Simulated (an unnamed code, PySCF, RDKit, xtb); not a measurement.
**Isomers of ZrBr3F, a sample narrowed down**

Which of a sample of isomers of ZrBr3F is the most stable in the gas at 298.15 K, and what are its properties? The sample is small against all isomers, and the most stable one of this formula need not be in it. One structure proposed beforehand is put among the starts (marked given), to see whether the search confirms or beats it.

Plan: many cheap relaxations first (GFN2-xTB), then density-functional screening, relaxation at PBE0-D4/def2-SVP, vibrations (at GFN2-xTB) and a final energy. The numbers are computed, not measured.

1 further run of the same task is left out (set aside as unsound or not needed).

### Step 1. Possible bonding patterns

Isomers were drawn by moving bonds and hydrogen atoms under normal valences; this is a sample, not all of them. O–O, O–halogen and N–halogen bonds and N–N–N chains are not drawn. That gives 1 candidate.

```
label                   SMILES     spin
 c072  [F][Zr]([Br])([Br])[Br]  singlet
```

Candidates are built by distance geometry, with a force field where one applies, in up to four conformers (letters a to d). 6 more come from a given structure, shaken or with two atoms exchanged.

### Step 2. First filter: tight binding

All 8 starts are relaxed the same way. One of them, c072b (drawn by moving bonds, embedded by distance geometry and UFF), in full:

start.xyz

```xyz
5
c072b
Br     1.787631    -1.340074     0.837112
Br     0.394018    -0.473404    -3.916042
Br    -1.902979     1.910809    -0.586791
F      1.956946     2.073469    -1.329102
Zr     0.333092     0.405682    -1.169382
```

The run is started by

```
$ xtb start.xyz --gfn 2 --opt
```

What it wrote, shortened:

```text
* xtb version 6.7.1
[...]
          :  # basis functions                  44          :
[...]
          :  # electrons                        32          :
[...]
          :  Hamiltonian                  GFN2-xTB          :
[...]
          :  net charge                          0          :
          :  unpaired electrons                  0          :
[...]
   *** convergence criteria satisfied after 15 iterations ***
[...]
   *** GEOMETRY OPTIMIZATION CONVERGED AFTER 15 ITERATIONS ***
[...]
   *** convergence criteria satisfied after 3 iterations ***
[...]
         ::                     SUMMARY                     ::
         :::::::::::::::::::::::::::::::::::::::::::::::::::::
         :: total energy             -18.933293650548 Eh    ::
         :: gradient norm              0.000170657588 Eh/a0 ::
         :: HOMO-LUMO gap              2.854455046356 eV    ::
         ::.................................................::
         :: SCC energy               -18.983435524027 Eh    ::
         :: -> isotropic ES            0.059148811186 Eh    ::
         :: -> anisotropic ES         -0.001102317414 Eh    ::
         :: -> anisotropic XC         -0.016577921785 Eh    ::
         :: -> dispersion             -0.004823495414 Eh    ::
         :: repulsion energy           0.050141873479 Eh    ::
         :: add. restraining           0.000000000000 Eh    ::
         :: total charge              -0.000000000000 e     ::
         :::::::::::::::::::::::::::::::::::::::::::::::::::::
[...]
        16        2.0000           -0.4524232             -12.3111 (HOMO)
        17                         -0.3475239              -9.4566 (LUMO)
[...]
     #   Z          covCN         q      C6AA      α(0)
     1  35 Br       0.759    -0.260   191.748    22.325
     2  35 Br       0.759    -0.261   191.749    22.325
     3  35 Br       0.759    -0.260   191.747    22.325
     4   9 F        0.641    -0.463    14.377     4.475
     5  40 Zr       2.916     1.245    98.517    23.883
[...]
     #   Z sym  total        # sym  WBO       # sym  WBO       # sym  WBO
 ---------------------------------------------------------------------------
     1  35 Br   1.222 --     5 Zr   1.090
     2  35 Br   1.222 --     5 Zr   1.090
     3  35 Br   1.222 --     5 Zr   1.090
     4   9 F    0.944 --     5 Zr   0.843
     5  40 Zr   4.114 --     3 Br   1.090     2 Br   1.090     1 Br   1.090
                             4 F    0.843
 ---------------------------------------------------------------------------
[...]
molecular dipole:
                 x           y           z       tot (Debye)
 q only:       -0.166      -0.178       0.011
   full:        0.791       0.854      -0.058       2.963
molecular quadrupole (traceless):
[...]
          | TOTAL ENERGY              -18.933293650548 Eh   |
          | GRADIENT NORM               0.000170657588 Eh/α |
          | HOMO-LUMO GAP               2.854455046356 eV   |
           -------------------------------------------------
[...]
```

### Step 3. Distinct minima at GFN2-xTB

5 of the 8 relaxations converged; the search merged 4 into others by its test of bonds and energy. 1 distinct structure remains:

```
label    start             SMILES after     spin  energy (kcal/mol)
 c124  altered  [F][Zr]([Br])([Br])[Br]  singlet                0.0
```

### Step 4. Screening with a density functional

A choice of the minima (the low ones first, few conformers of a pattern, up to a cap) and the lowest that fell apart get a single point at r2SCAN-D4/def2-SVP on the tight-binding geometry, and one at HF/STO-3G for comparison. Some singlets are also tried as triplets at the same geometry (label ending in t). The first, c124:

input.yaml

```yaml
crystal:
  periodic: [false, false, false]
  atoms:
    - {symbol: Br, position_ang: [2.201598, -1.375597, -0.527944]}
    - {symbol: Br, position_ang: [-1.598366, -0.981827, -1.682135]}
    - {symbol: Br, position_ang: [0.602832, 2.258538, -0.927944]}
    - {symbol: F, position_ang: [-0.398220, -0.098209, 1.576748]}
    - {symbol: Zr, position_ang: [0.134011, -0.054827, -0.169638]}
basis:
  gaussian: {orbitals: def2-SVP}
total_charge: 0
hamiltonian: {xc: {name: r2SCAN}, dispersion: d4}
scf: {lower_state_search: "off"}
output: {orbitals: {seedname: orbitals}}
```

The run is started by

```
$ dft run input.yaml --threads 2 --pin off --max-ram 6090MiB --events-out events.jsonl --progress --plain --runs-dir runs
```

What it wrote, shortened:

```text
Warning: RAYON_NUM_THREADS=2 ignored (pool sized by the plan → 2); use --threads N
Functional definition: r2SCAN
  name "r2SCAN"
[...]
1461 factors; their error is unknown
[...]
mean field -214116.52802395 eV, -7868.6372714848 hartree, gradient 5.7e-7 eV, S^2 0.000000; 0 other end points of the search recorded, 0 dependent functions left out
reference -214116.52805024 eV, -7868.6372724511 hartree; 63, 63 occupied and 78, 78 virtual orbitals, 1461 factors
Total energy: -214116.57528136 eV, -7868.6390081624 hartree
Checks for a lower state left out: stability, starts, cluster_reference, orbital_swaps, neighbouring_geometries, increment
```

Run time: 3.9 s. Hardware: 2 threads of Intel Xeon Platinum 8259CL at 2.50GHz (Skylake/Cascade Lake), shared host; peak memory 0.22 GiB.

Relative energies in kcal/mol, each column from its lowest structure that stays in one piece:

| label | SMILES | spin | GFN2-xTB | HF/STO-3G | r2SCAN-D4/def2-SVP |
| --- | --- | --- | --- | --- | --- |
| c124 | [F][Zr]([Br])([Br])[Br] | singlet | 0.0 | 0.0 | 0.0 |
| c124t | [F][Zr]([Br])([Br])[Br] | triplet | – | – | 106.4 |

### Step 5. Third filter: density-functional geometries

2 candidates are relaxed at PBE0-D4/def2-SVP (chosen among the lowest in one piece, with other spins of them). The first, c124:

input.yaml

```yaml
crystal:
  periodic: [false, false, false]
  atoms:
    - symbol: Br
      position_ang: [2.201598, -1.375597, -0.527944]
    - symbol: Br
      position_ang: [-1.598366, -0.981827, -1.682135]
    - symbol: Br
      position_ang: [0.602832, 2.258538, -0.927944]
    - symbol: F
      position_ang: [-0.398220, -0.098209, 1.576748]
    - symbol: Zr
      position_ang: [0.134011, -0.054827, -0.169638]
basis:
  gaussian:
    orbitals: def2-SVP
total_charge: 0
scf:
  lower_state_search: "off"
relax:
  f_tol: 0.006
hamiltonian:
  xc: pbe0
  dispersion: d4
```

The run is started by

```
$ dft run input.yaml --threads 2 --pin off --max-ram 6090MiB --events-out events.jsonl --progress --plain --runs-dir runs
```

What it wrote, shortened:

```text
Warning: RAYON_NUM_THREADS=2 ignored (pool sized by the plan → 2); use --threads N
[...]
Functional definition: PBE0
  name "PBE0"
[...]
1473 factors; integrals over basis functions are off by at most 2.3e-4 eV
[...]
mean field -214090.17055332 eV, -7867.6686523049 hartree, gradient 6.2e-6 eV, S^2 0.000000; 0 other end points of the search recorded, 0 dependent functions left out
[...]
reference -214090.17060789 eV, -7867.6686543102 hartree; 63, 63 occupied and 78, 78 virtual orbitals, 1473 factors
relax step   1: F+E_penalty+E_count = -214090.35860887 eV  Δ(F+E_penalty+E_count) = +0.000e0 eV  max|allowed force component| = 2.035e0 eV/Å  Δτ_max = 0.0000 Å  (14 SCF iters, accepted)
[...]
relax step   3: F+E_penalty+E_count = -214090.41923609 eV  Δ(F+E_penalty+E_count) = -1.594e-3 eV  max|allowed force component| = 5.332e-2 eV/Å  Δτ_max = 0.0178 Å  (22 SCF iters, accepted)
[...]
relax step   4: F+E_penalty+E_count = -214090.41960866 eV  Δ(F+E_penalty+E_count) = -3.726e-4 eV  max|allowed force component| = 4.555e-3 eV/Å  Δτ_max = 0.0082 Å  (23 SCF iters, accepted)
Total energy: -214090.41966334 eV, -7867.6778069293 hartree
Atom 0 at     2.218457    -1.394721    -0.495179 Å, force    -0.002996     0.001967     0.000292 eV/Å
Atom 1 at    -1.633903    -0.996188    -1.663565 Å, force     0.002517     0.001285     0.002113 eV/Å
Atom 2 at     0.598149     2.289805    -0.899561 Å, force    -0.000594    -0.003325     0.000997 eV/Å
Atom 3 at    -0.395074    -0.097665     1.561966 Å, force     0.001219     0.000162    -0.004555 eV/Å
Atom 4 at     0.154226    -0.053153    -0.234574 Å, force    -0.000147    -0.000089     0.001154 eV/Å
Dipole moment:     0.008260     0.000678    -0.027130 e Å
Checks for a lower state left out: stability, starts, cluster_reference, orbital_swaps, neighbouring_geometries, increment
```

It took 25 s on 2 threads of Intel Xeon Platinum 8259CL at 2.50GHz (Skylake/Cascade Lake), shared host; peak memory 0.42 GiB.

Energy change by step (eV): 0.0000, -0.0590, -0.0606, -0.0610.

After the run. Bond lengths: Br1–Zr5 2.476 Å, Br2–Zr5 2.476 Å, Br3–Zr5 2.476 Å, F4–Zr5 1.879 Å. Angles: Br1–Zr5–Br2 109.6°, Br1–Zr5–Br3 109.6°, Br1–Zr5–F4 109.4°, Br2–Zr5–Br3 109.6°, Br2–Zr5–F4 109.4°, Br3–Zr5–F4 109.4°.

### Step 6. After refinement

```csv
label,spin,r2SCAN-D4/def2-SVP (kcal/mol),"PBE0-D4/def2-SVP, relaxed (kcal/mol)",time
c124,singlet,0.0,0.0,25 s
c124t,triplet,106.4,75.6,6.2 min
```

c124: Bond lengths: Br1–Zr5 2.476 Å, Br2–Zr5 2.476 Å, Br3–Zr5 2.476 Å, F4–Zr5 1.879 Å. Angles: Br1–Zr5–Br2 109.6°, Br1–Zr5–Br3 109.6°, Br1–Zr5–F4 109.4°, Br2–Zr5–Br3 109.6°, Br2–Zr5–F4 109.4°, Br3–Zr5–F4 109.4°.

c124t: Bond lengths: Br1–Zr5 2.678 Å, Br2–Zr5 2.498 Å, Br3–Zr5 2.678 Å, F4–Zr5 1.889 Å. Angles: Br1–Zr5–Br2 116.9°, Br1–Zr5–Br3 64.5°, Br1–Zr5–F4 114.1°, Br2–Zr5–Br3 116.8°, Br2–Zr5–F4 118.8°, Br3–Zr5–F4 114.1°.

### Step 7. Vibrations and thermal terms

The lowest few go on as finalists. In this search the thermal terms come from GFN2-xTB at its own nearest minimum. The first, c124:

start.xyz

```xyz
5
c124
Br     2.218457    -1.394721    -0.495179
Br    -1.633903    -0.996188    -1.663565
Br     0.598149     2.289805    -0.899561
F     -0.395074    -0.097665     1.561966
Zr     0.154226    -0.053153    -0.234574
```

The run is started by

```
$ xtb start.xyz --gfn 2 --ohess tight
```

What it wrote, shortened:

```text
* xtb version 6.7.1
[...]
          :  # basis functions                  44          :
[...]
          :  # electrons                        32          :
[...]
          :  Hamiltonian                  GFN2-xTB          :
[...]
          :  net charge                          0          :
          :  unpaired electrons                  0          :
[...]
   *** convergence criteria satisfied after 13 iterations ***
[...]
   *** GEOMETRY OPTIMIZATION CONVERGED AFTER 7 ITERATIONS ***
[...]
   *** convergence criteria satisfied after 3 iterations ***
[...]
         ::                     SUMMARY                     ::
         :::::::::::::::::::::::::::::::::::::::::::::::::::::
         :: total energy             -18.933293458259 Eh    ::
         :: gradient norm              0.000421674157 Eh/a0 ::
         :: HOMO-LUMO gap              2.854293705739 eV    ::
         ::.................................................::
         :: SCC energy               -18.983394164201 Eh    ::
         :: -> isotropic ES            0.059166028669 Eh    ::
         :: -> anisotropic ES         -0.001103220454 Eh    ::
         :: -> anisotropic XC         -0.016586652649 Eh    ::
         :: -> dispersion             -0.004823703772 Eh    ::
         :: repulsion energy           0.050100705942 Eh    ::
         :: add. restraining           0.000000000000 Eh    ::
         :: total charge               0.000000000000 e     ::
         :::::::::::::::::::::::::::::::::::::::::::::::::::::
[...]
        16        2.0000           -0.4524302             -12.3113 (HOMO)
        17                         -0.3475369              -9.4570 (LUMO)
[...]
     #   Z          covCN         q      C6AA      α(0)
     1  35 Br       0.759    -0.261   191.750    22.325
     2  35 Br       0.759    -0.260   191.745    22.324
     3  35 Br       0.759    -0.260   191.745    22.324
     4   9 F        0.641    -0.463    14.378     4.475
     5  40 Zr       2.916     1.245    98.517    23.883
[...]
          | TOTAL ENERGY              -18.933293458259 Eh   |
          | TOTAL ENTHALPY            -18.919953412514 Eh   |
          | TOTAL FREE ENERGY         -18.966163744717 Eh   |
          | GRADIENT NORM               0.000421671690 Eh/α |
[...]
```

### Step 8. Zero-point energy and free-energy terms

As xtb prints them, at 298.15 K, with its own treatment of low modes:

```csv
label,SMILES,spin,lowest mode (cm⁻¹),zero-point (kcal/mol),G − E (kcal/mol)
c124,[F][Zr]([Br])([Br])[Br],singlet,54,2.6,-20.6
c124t,[F][Zr]([Br])([Br])[Br] ‡,triplet,19i,2.0,-22.5
```

‡ marks the bonded skeleton alone, with all bonds drawn single: no Lewis structure was assigned that passes a check against the bond lengths.

c124t keeps an imaginary mode, a small one that points to a nearly free motion; the harmonic terms are rough for it.

### Step 9. Last filter: a higher level

Each finalist gets a single point at CCSD(T)/def2-SVP + MP2/def2-TZVPP - MP2/def2-SVP.

c124, CCSD(T)/def2-SVP:

input.yaml

```yaml
basis:
  gaussian:
    orbitals: def2-SVP
crystal:
  periodic: [false, false, false]
  atoms:
    - {symbol: Br, position_ang: [2.218457, -1.394721, -0.495179]}
    - {symbol: Br, position_ang: [-1.633903, -0.996188, -1.663565]}
    - {symbol: Br, position_ang: [0.598149, 2.289805, -0.899561]}
    - {symbol: F, position_ang: [-0.395074, -0.097665, 1.561966]}
    - {symbol: Zr, position_ang: [0.154226, -0.053153, -0.234574]}
correlation:
  method: ccsd_t
  frozen_orbitals: {Br: 9, Zr: 0, F: 1}
```

The run is started by

```
$ dft run input.yaml --threads 2 --pin off --max-ram 6090MiB --events-out events.jsonl --progress --plain --runs-dir runs
```

What it wrote, shortened:

```text
Warning: RAYON_NUM_THREADS=2 ignored (pool sized by the plan → 2); use --threads N
Functional definition: HF
  name "HF"
[...]
1374 factors; integrals over basis functions are off by at most 7.9e-4 eV
[...]
mean field -213950.03024165 eV, -7862.5185908415 hartree, gradient 1.4e-6 eV, S^2 0.000000; 0 other end points of the search recorded, 0 dependent functions left out
28 core orbitals not correlated: weight in the atoms' cores, before any rotation towards them, 1.000 or more for the frozen orbitals, at most 0.000 for the correlated occupied ones
reference -213950.03024165 eV, -7862.5185908415 hartree; 35, 35 occupied and 78, 78 virtual orbitals, 1374 factors
second order -30.52382626 eV of doubles, -0.00000000 eV of singles
cycle   1  -29.46587212 eV  change     1.1e0 eV  update   1.8e-1
[...]
cycle  10  -30.31534033 eV  change   -3.5e-5 eV  update   1.4e-5
perturbative correction -0.89151364 eV, -0.0327625219 hartree
Total energy: -213981.23709562 eV, -7863.6654215722 hartree
```

Run time: 63 s. Hardware: 2 threads of Intel Xeon Platinum 8259CL at 2.50GHz (Skylake/Cascade Lake), shared host; peak memory 1.1 GiB.

### Step 10. c124 at MP2/def2-TZVPP

Changes to input.yaml since step 9:

```diff
@@ -1,4 +1 @@
-basis:
-  gaussian:
-    orbitals: def2-SVP
 crystal:
@@ -11,4 +8,4 @@
     - {symbol: Zr, position_ang: [0.154226, -0.053153, -0.234574]}
-correlation:
-  method: ccsd_t
-  frozen_orbitals: {Br: 9, Zr: 0, F: 1}
+basis:
+  gaussian: {orbitals: def2-TZVPP}
+correlation: {method: mp2, frozen_orbitals: {Br: 9, Zr: 0, F: 1}}
```

The run is started by

```
$ dft run input.yaml --threads 2 --pin off --max-ram 6090MiB --events-out events.jsonl --progress --plain --runs-dir runs
```

What it wrote:

```text
Warning: RAYON_NUM_THREADS=2 ignored (pool sized by the plan → 2); use --threads N
[... 2 set-up lines as earlier in the session ...]
  exchange = exact_x
  correlation = 0
1577 factors; integrals over basis functions are off by at most 9.1e-4 eV
mean field evaluation 1: about -213975.5275 eV, gradient 4.1e1 eV
mean field evaluation 2: about -213975.6982 eV, gradient 4.2e1 eV
mean field evaluation 4: about -213979.6030 eV, gradient 1.9e0 eV
mean field evaluation 8: about -213979.6450 eV, gradient 2.8e-1 eV
mean field -213979.64545323 eV, -7863.6069297932 hartree, gradient 2.2e-6 eV, S^2 0.000000; 0 other end points of the search recorded, 0 dependent functions left out
28 core orbitals not correlated: weight in the atoms' cores, before any rotation towards them, 1.000 or more for the frozen orbitals, at most 0.000 for the correlated occupied ones
reference -213979.64545323 eV, -7863.6069297932 hartree; 35, 35 occupied and 168, 168 virtual orbitals, 1577 factors
second order -38.55091294 eV of doubles, -0.00000000 eV of singles
Total energy: -214018.19636617 eV, -7865.0236497130 hartree
```

Run time: 11 s. Hardware: 2 threads of Intel Xeon Platinum 8259CL at 2.50GHz (Skylake/Cascade Lake), shared host; peak memory 0.75 GiB.

### Step 11. c124t at CCSD(T)/def2-SVP

input.yaml

```yaml
crystal:
  periodic: [false, false, false]
  atoms:
    - symbol: Br
      position_ang: [2.383263, -0.658116, -0.713622]
    - symbol: Br
      position_ang: [-1.896846, -1.150845, -1.661859]
    - symbol: Br
      position_ang: [1.190091, 1.926447, -0.986562]
    - symbol: F
      position_ang: [-0.549565, -0.171339, 1.742459]
    - symbol: Zr
      position_ang: [-0.185088, -0.198070, -0.111330]
basis:
  gaussian:
    orbitals: def2-SVP
scf:
  omitted_lower_state_checks: [cluster_reference]
correlation:
  method: ccsd_t
  frozen_orbitals: {Br: 9, Zr: 0, F: 1}
magnetization:
  spin_polarized: true
  initial_magnetization: 2
```

The run is started by

```
$ dft run input.yaml --threads 2 --pin off --max-ram 6090MiB --events-out events.jsonl --progress --plain --runs-dir runs
```

What it wrote, shortened:

```text
Warning: RAYON_NUM_THREADS=2 ignored (pool sized by the plan → 2); use --threads N
[... 2 set-up lines as earlier in the session ...]
[...]
1365 factors; integrals over basis functions are off by at most 7.0e-4 eV
[...]
mean field -213947.20151517 eV, -7862.4146370606 hartree, gradient 9.9e-6 eV, S^2 2.019198; 9 other end points of the search recorded, 0 dependent functions left out
28 core orbitals not correlated: weight in the atoms' cores, before any rotation towards them, 1.000 or more for the frozen orbitals, at most 0.000 for the correlated occupied ones
reference -213947.20151517 eV, -7862.4146370606 hartree; 36, 34 occupied and 77, 79 virtual orbitals, 1365 factors
second order -29.56514914 eV of doubles, -0.00000000 eV of singles
cycle   1  -28.94445856 eV  change    6.2e-1 eV  update   1.5e-1
[...]
cycle  13  -29.72353421 eV  change    1.5e-5 eV  update   3.1e-5
perturbative correction -0.77556683 eV, -0.0285015555 hartree
Total energy: -213977.70061621 eV, -7863.5354583511 hartree
Checks for a lower state left out: cluster_reference
```

Wall time 5.2 min (2 threads of Intel Xeon Platinum 8259CL at 2.50GHz (Skylake/Cascade Lake), shared host); peak memory 3.1 GiB.

### Step 12. Putting it together

Energies in kcal/mol from c124; G adds the thermal terms to the CCSD(T)/def2-SVP + MP2/def2-TZVPP - MP2/def2-SVP energy. The columns left of the relaxed level are at the tight-binding geometries.

```csv
label,SMILES,spin,r2SCAN-D4/def2-SVP,PBE0-D4/def2-SVP,HF/def2-SVP,MP2/def2-SVP,CCSD(T)/def2-SVP + MP2/def2-TZVPP - MP2/def2-SVP,G,share at equilibrium,T1
c124,[F][Zr]([Br])([Br])[Br],singlet,0.0,0.0,0.0,0.0,0.0,0.0,100.0 %,0.014
c124t,[F][Zr]([Br])([Br])[Br] ‡,triplet,106.4,75.6,65.2,87.3,81.3,79.4,< 0.1 %,0.014
```

‡ marks the bonded skeleton alone, with all bonds drawn single: no Lewis structure was assigned that passes a check against the bond lengths.

Lowest found: c124, `[F][Zr]([Br])([Br])[Br]`, a singlet. Bond lengths: Br1–Zr5 2.476 Å, Br2–Zr5 2.476 Å, Br3–Zr5 2.476 Å, F4–Zr5 1.879 Å. Angles: Br1–Zr5–Br2 109.6°, Br1–Zr5–Br3 109.6°, Br1–Zr5–F4 109.4°, Br2–Zr5–Br3 109.6°, Br2–Zr5–F4 109.4°, Br3–Zr5–F4 109.4°.

```xyz
5

Br    2.2185   -1.3947   -0.4952
Br   -1.6339   -0.9962   -1.6636
Br    0.5981    2.2898   -0.8996
F    -0.3951   -0.0977    1.5620
Zr    0.1542   -0.0532   -0.2346
```

[end of part 1 of 2]
